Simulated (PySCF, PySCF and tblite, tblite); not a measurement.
# C₄H₁₁NSi₂: a path driven as rotation about a bond, and NMR exchange, part 2 of 2

PySCF and tblite. Atoms count from 0. The steps go on from the part before.

## Step 9: Shieldings, end: PBE0/pcSseg-1

The job: settings as JSON, then the geometry in Å.

```
{"job": {"kind": "nmr", "xc": "PBE0", "basis": "pcSseg-1", "pop": false}, "charge": 0, "multiplicity": 1}
C      2.141173    -0.648866    -1.244475
Si     0.771186     0.655081    -1.383925
N     -0.230496     0.617760     0.062302
Si    -0.208207     1.760279     1.387087
C     -0.982593    -0.497916     0.226289
C     -1.407971    -1.667532    -0.158848
C     -1.971425    -1.144099     1.138745
H      1.719832    -1.633022    -1.058308
H      2.726234    -0.705662    -2.157191
H      2.822650    -0.423887    -0.427965
H      1.314825     2.011358    -1.440476
H     -0.118066     0.372615    -2.514118
H      0.744049     1.314085     2.411237
H     -1.561901     1.827103     1.930132
H      0.215818     3.026599     0.797238
H     -1.429380    -2.480594    -0.838921
H     -2.994030    -0.775266     1.178212
H     -1.639022    -1.565222     2.085463
```

The log of the run:

```text
coarse grid: 15480 points
cycle   1  E = -792.0833429484  dE =  7.961e-01  |g| = 4.790e-01  |ddm| = 3.840e+00
cycle   2  E = -792.0696630546  dE =  1.368e-02  |g| = 5.334e-01  |ddm| = 9.370e-01
cycle   3  E = -792.1398373714  dE = -7.017e-02  |g| = 4.740e-02  |ddm| = 5.405e-01
cycle   4  E = -792.1400507293  dE = -2.134e-04  |g| = 3.869e-02  |ddm| = 7.945e-02
cycle   5  E = -792.1404001259  dE = -3.494e-04  |g| = 8.607e-03  |ddm| = 3.782e-02
cycle   6  E = -792.1404138338  dE = -1.371e-05  |g| = 3.595e-03  |ddm| = 9.670e-03
cycle   7  E = -792.1404166644  dE = -2.831e-06  |g| = 3.381e-04  |ddm| = 3.129e-03
final grid: 138768 points
cycle   8  E = -792.1788714953  dE = -2.612e-05  |g| = 7.264e-03  |ddm| = 3.234e-02
cycle   9  E = -792.1788655853  dE =  5.910e-06  |g| = 8.814e-03  |ddm| = 1.531e-02
cycle  10  E = -792.1788843962  dE = -1.881e-05  |g| = 1.273e-03  |ddm| = 8.450e-03
cycle  11  E = -792.1788847486  dE = -3.524e-07  |g| = 3.014e-04  |ddm| = 1.306e-03
cycle  12  E = -792.1788847706  dE = -2.199e-08  |g| = 5.446e-05  |ddm| = 3.591e-04
cycle  13  E = -792.1788847712  dE = -5.753e-10  |g| = 2.267e-05  |ddm| = 6.631e-05
converged SCF energy = -792.1788847712

GIAO shielding tensors (ppm)
atom      isotropic    diamagn.    paramagn.     s11        s22        s33       span
  0 C      191.737     254.840     -63.103    179.810    193.811    201.591     21.781
  1 Si     374.204     881.848    -507.644    323.712    380.441    418.460     94.747
  2 N      213.176     333.086    -119.910    144.831    233.600    261.096    116.265
  3 Si     395.883     881.022    -485.139    355.190    374.967    457.493    102.304
  4 C       54.707     249.295    -194.587    -82.859    104.466    142.514    225.372
  5 C      113.462     257.497    -144.035     10.558    152.664    177.165    166.607
  6 C      174.538     253.344     -78.806    141.246    148.964    233.405     92.158
  7 H       30.794      32.942      -2.147     25.160     30.559     36.665     11.505
  8 H       31.916      28.873       3.042     27.608     28.007     40.132     12.524
  9 H       31.494      31.700      -0.206     27.042     29.245     38.197     11.155
 10 H       26.765      30.797      -4.033     22.730     26.109     31.455      8.725
 11 H       26.734      30.398      -3.664     23.021     25.375     31.806      8.785
 12 H       26.764      30.112      -3.347     23.131     24.643     32.519      9.388
 13 H       26.634      29.761      -3.126     22.816     25.646     31.442      8.627
 14 H       26.896      30.236      -3.340     23.183     26.120     31.385      8.202
 15 H       26.430      33.503      -7.073     22.804     24.706     31.779      8.974
 16 H       30.203      30.674      -0.471     25.142     26.715     38.751     13.609
 17 H       30.154      31.270      -1.116     24.986     27.232     38.245     13.259
```

Wall time 63 s (1 thread of Intel Xeon at 2.50GHz, shared host); peak memory 0.83 GiB.

Key values: HOMO -5.99 eV, LUMO 0.30 eV; dipole 1.34 D.

## Step 10: Barriers, rates and exchange

The job: settings as JSON, then the geometry in Å.

```
{"job": {"smiles": "C[SiH2]N([SiH3])C1=CC1", "charge": 0, "mult": 1, "motion": "rotation", "what": "enamine", "atoms": [4, 2], "drives": [{"terms": [["t", [5, 4, 2, 1], 0.25], ["t", [5, 4, 2, 3], 0.25], ["t", [6, 4, 2, 1], 0.25], ["t", [6, 4, 2, 3], 0.25]], "by": 180, "n": 12}], "flip": [4, 2], "study": "path", "level": {"kind": "nmr", "xc": "PBE0", "basis": "pcSseg-1"}, "fields": [200, 250, 700], "first": 4, "seed": 895, "kind": "path"}, "charge": 0, "multiplicity": 1}
C      2.310592    -0.713603    -0.399200
Si     0.975049     0.371147    -1.197594
N     -0.309801     0.685463    -0.038035
Si    -0.668657     2.174206     0.808595
C     -1.083079    -0.377683     0.292503
C     -2.054285    -0.932003     0.960508
C     -1.307033    -1.825298     0.002059
H      1.903834    -1.672485    -0.089371
H      3.121547    -0.908956    -1.094283
H      2.735863    -0.237290     0.480695
H      1.489601     1.692535    -1.555357
H      0.367809    -0.298936    -2.351212
H     -0.407463     1.979621     2.237311
H     -2.078892     2.491981     0.582320
H      0.221821     3.174493     0.230895
H     -2.842774    -0.900298     1.668211
H     -0.612618    -2.570639     0.385234
H     -1.770272    -2.125937    -0.934938
```

The log of the run:

```text
stationary points (kcal/mol above the start)
  n  kind          group   xTB      DFT    lowest mode
  0  minimum      C1       0.00     0.00      16.8
  1  saddle       C1       5.49     8.07     -83.4
  2  minimum      C1      -0.00     0.47      24.3

GFN2-xTB energies: T/K, barrier G, reaction G (kcal/mol), k forward, k back (1/s)
 150.00     5.51     0.01   2.88e+04   2.99e+04
 200.00     5.62     0.01   3.02e+06   3.13e+06
 250.00     5.74     0.02      5e+07   5.19e+07
 298.15     5.87     0.02   3.08e+08   3.21e+08
 350.00     6.03     0.03   1.26e+09   1.31e+09
 400.00     6.19     0.04   3.47e+09   3.64e+09
 500.00     6.53     0.05   1.46e+10   1.54e+10

PBE0/pcSseg-1 + D3(BJ) energies: T/K, barrier G, reaction G (kcal/mol), k forward, k back (1/s)
 150.00     8.09     0.48       5.05       25.4
 200.00     8.20     0.48    4.6e+03   1.56e+04
 250.00     8.32     0.49   2.78e+05   7.45e+05
 298.15     8.45     0.49   3.97e+06   9.15e+06
 350.00     8.61     0.50   3.09e+07   6.34e+07
 400.00     8.76     0.51   1.36e+08   2.57e+08
 500.00     9.11     0.52   1.09e+09   1.84e+09
```

Barriers by level (kcal/mol; entropies in cal/(mol K)). Zero-point and thermal terms come from xTB in every row. ΔG‡ leaves symmetry out; the rate counts one path; effective ΔG‡, where given, is the barrier that would give that rate by Eyring's equation alone:

```
                 level   ΔE‡  with zero-point   ΔH‡   ΔS‡  ΔG‡ (298 K)  ΔE of reaction  k at 298 K (1/s)  effective ΔG‡
              GFN2-xTB  5.49             5.34  4.84  -3.5         5.87            0.00           3.1e+08           5.87
PBE0/pcSseg-1 + D3(BJ)  8.07             7.92  7.42  -3.5         8.45            0.47             4e+06           8.45
```

Sites that the driver pairs across this motion, and where their lines would merge (no couplings; faster rotations or exchange between molecules can average them sooner):

```
  nucleus                            sites: shielding (ppm)  proton frequency (MHz)  spread (Hz)  coalescence (K)  lines at 298 K
 $^{13}$C                        C0: 185.7; C0 (end): 191.7                     700         1061              182               –
$^{29}$Si                      Si3: 400.3; Si3 (end): 395.9                     700          618              177               –
$^{29}$Si                      Si1: 370.5; Si1 (end): 374.2                     700          513              176               –
  $^{1}$H  H12, H13, H14: 26.96; H12, H13, H14 (end): 26.77                     700          134              166               –
  $^{1}$H                      H11: 26.55; H11 (end): 26.73                     700          129              165               –
 $^{13}$C                        C6: 174.0; C6 (end): 174.5                     700           90              163               –
 $^{13}$C                          C4: 55.2; C4 (end): 54.7                     700           88              162               –
  $^{1}$H                      H15: 26.32; H15 (end): 26.43                     700           76              162               –
```

Rows that set an atom against itself at the end compare its shielding in the two forms.

## Step 11: Nudged elastic band

The job: settings as JSON, then the geometry in Å.

```
{"job": {"spring": 0.001, "climb": false, "steps": 60, "xc": "GFN2-xTB", "basis": "xTB", "kind": "neb"}, "charge": 0, "multiplicity": 1}
C      2.310592    -0.713603    -0.399200
Si     0.975049     0.371147    -1.197594
N     -0.309801     0.685463    -0.038035
Si    -0.668657     2.174206     0.808595
C     -1.083079    -0.377683     0.292503
C     -2.054285    -0.932003     0.960508
C     -1.307033    -1.825298     0.002059
H      1.903834    -1.672485    -0.089371
H      3.121547    -0.908956    -1.094283
H      2.735863    -0.237290     0.480695
H      1.489601     1.692535    -1.555357
H      0.367809    -0.298936    -2.351212
H     -0.407463     1.979621     2.237311
H     -2.078892     2.491981     0.582320
H      0.221821     3.174493     0.230895
H     -2.842774    -0.900298     1.668211
H     -0.612618    -2.570639     0.385234
H     -1.770272    -2.125937    -0.934938
```

The log of the run:

```text
image   E - E0 / eV
  0       0.0000
  1       0.0715
  2       0.2075
  3       0.2354
  4       0.1251
  5       0.0225
  6      -0.0001
```

This input is unsound on purpose: springs far too weak.

The highest point is number 3, 5.4 kcal/mol above the first.

## Step 12: Summary of results

What follows sums up all 2 parts.

| quantity | value |
| --- | --- |
| barrier (PBE0/pcSseg-1 + D3(BJ)) | ΔE‡ 8.1, ΔG‡(298 K) 8.4 kcal/mol |
| barrier (GFN2-xTB) | ΔE‡ 5.5 kcal/mol |
| rate at 298 K | 4e+06 s⁻¹ |
| end of the path | 0.5 kcal/mol from the start (xTB finds it level with the start) |

DFT puts the top 8.1 kcal/mol above the start (xTB: 5.5); the rate from the DFT barrier is 4e+06 s⁻¹ at 298 K. An error of 1.4 kcal/mol changes that rate tenfold.
